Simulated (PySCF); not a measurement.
**AgH (SMILES [AgH]): CCSDT/STO-3G**

Aim: the vertical ionisation energy of AgH at CCSDT/STO-3G, from 2 runs. 

The calculation is run with PySCF 2.14.0.

9 further runs of the same task are left out: 1 that didn't finish, 8 set aside as unsound or not needed.

## Step 1: The structure to begin with

AgH has 2 atoms, charge 0, and is taken as a singlet. SMILES: `[AgH]`. Geometry: the measured bond length.

Bond lengths: Ag1–H2 1.618 Å.

## Step 2: The energy at CCSDT/STO-3G

job.py reads:

```python
# AgH
from pyscf import gto, scf, cc

system = gto.M(
    atom='''
Ag       0.000000       0.000000       0.000000
H        0.000000       0.000000       1.618100
''',
    max_memory=1860,
    basis='sto-3g',
    verbose=3,
)

mf = scf.RHF(system)
mf.conv_tol = 1e-10
mf.kernel()
if not mf.converged:
    mf = mf.newton().run(mf.mo_coeff, mf.mo_occ)

mycc = cc.CCSDT(mf, frozen=14)
mycc.kernel()
etot = mycc.e_tot
print('E(%s) = %.9f' % ('CCSDT', etot))
```

Command:

```sh
$ OMP_NUM_THREADS=1 python job.py
```

The log of the run:

```text
converged SCF energy = -5147.05312962871
_make_eris_incore_RCCSDT

WARN: A large `blksize` is being used, which may cause large memory consumption
      for storing contraction intermediates. If memory is sufficient, consider using
      `pyscf.cc.rccsdt_highm.RCCSDT` instead.

RCCSDT converged
E(RCCSDT) = -5147.138978942423   E_corr = -0.08584931371709582
E_corr(same-spin) = -0.00236615252254992
E_corr(oppo-spin) = -0.0834831611945459
E(CCSDT) = -5147.138978942
```

Wall time 2 s (1 thread of Arm Neoverse V1, shared host); peak memory 0.11 GiB.

## Step 3: The doublet cation, same level

input.py reads:

```python
from pyscf import gto, cc

molecule = gto.M(
    atom='''
Ag       0.000000       0.000000       0.000000
H        0.000000       0.000000       1.618100
''',
    verbose=3,
    max_memory=1860,
    spin=1,
    basis='sto-3g',
    charge=1,
)

hf = molecule.UHF()
hf.conv_tol = 1e-10
hf.kernel()
if not hf.converged:
    hf = hf.newton().run(hf.mo_coeff, hf.mo_occ)

mycc = cc.CCSDT(hf, frozen=14)
mycc.kernel()
e_tot = mycc.e_tot
print(f'total energy: {e_tot:.8f} hartree')
```

Command:

```sh
$ OMP_NUM_THREADS=1 python input.py
```

The log of the run:

```text
converged SCF energy = -5146.91544370241  <S^2> = 0.78898542  2S+1 = 2.0386127
_make_eris_incore_UCCSDT

WARN: A large `blksize_v_aaa` is being used, which may cause large memory consumption
      for storing contraction intermediates. If memory is sufficient, consider using
      `pyscf.cc.uccsdt_highm.UCCSDT` instead.

WARN: A large `blksize_v_aab` is being used, which may cause large memory consumption
      for storing contraction intermediates. If memory is sufficient, consider using
      `pyscf.cc.uccsdt_highm.UCCSDT` instead.

UCCSDT converged
E(UCCSDT) = -5146.943087535856   E_corr = -0.02764383344582841
E_corr(same-spin) = -0.000808309924380463
E_corr(oppo-spin) = -0.0268355235214479
total energy: -5146.94308754 hartree
```

Run time: 4.2 s. Hardware: 1 thread of Arm Neoverse V1, shared host; peak memory 0.12 GiB.

## Step 4: What came out

At CCSDT/STO-3G, 14 core orbitals frozen:

| quantity | value |
| --- | --- |
| singlet AgH: total energy | -5147.13898 Eh |
| singlet AgH: dipole moment (Hartree–Fock density) | 1.96 D |
| singlet AgH: HOMO energy (Hartree–Fock orbitals) | -5.51 eV |
| singlet AgH: LUMO energy (Hartree–Fock orbitals) | 4.62 eV |
| singlet AgH: HOMO–LUMO gap (Hartree–Fock orbitals) | 10.12 eV |
| singlet AgH: correlation energy (14 core orbitals frozen) | -85.8 mEh |
| singlet AgH: T1 diagnostic | 0.019 |
| doublet cation: total energy | -5146.94309 Eh |
| doublet cation: HOMO energy (Hartree–Fock orbitals) (highest over α and β) | -14.60 eV |
| doublet cation: LUMO energy (Hartree–Fock orbitals) (lowest over α and β) | -4.72 eV |
| doublet cation: correlation energy (14 core orbitals frozen) | -27.6 mEh |
| doublet cation: ⟨S²⟩ of the reference determinant | 0.789 |
| doublet cation: T1 diagnostic | 0.019 |
| vertical ionisation energy (to the doublet cation) | 5.330 eV |

**Reading.** The vertical ionisation energy comes to 5.33 eV (514 kJ/mol). In a minimal basis such a difference can be off by several eV, whatever the method. Relativity is left out (singlet AgH) although the molecule holds a heavy atom. Relativity is left out (doublet cation) although the molecule holds a heavy atom.
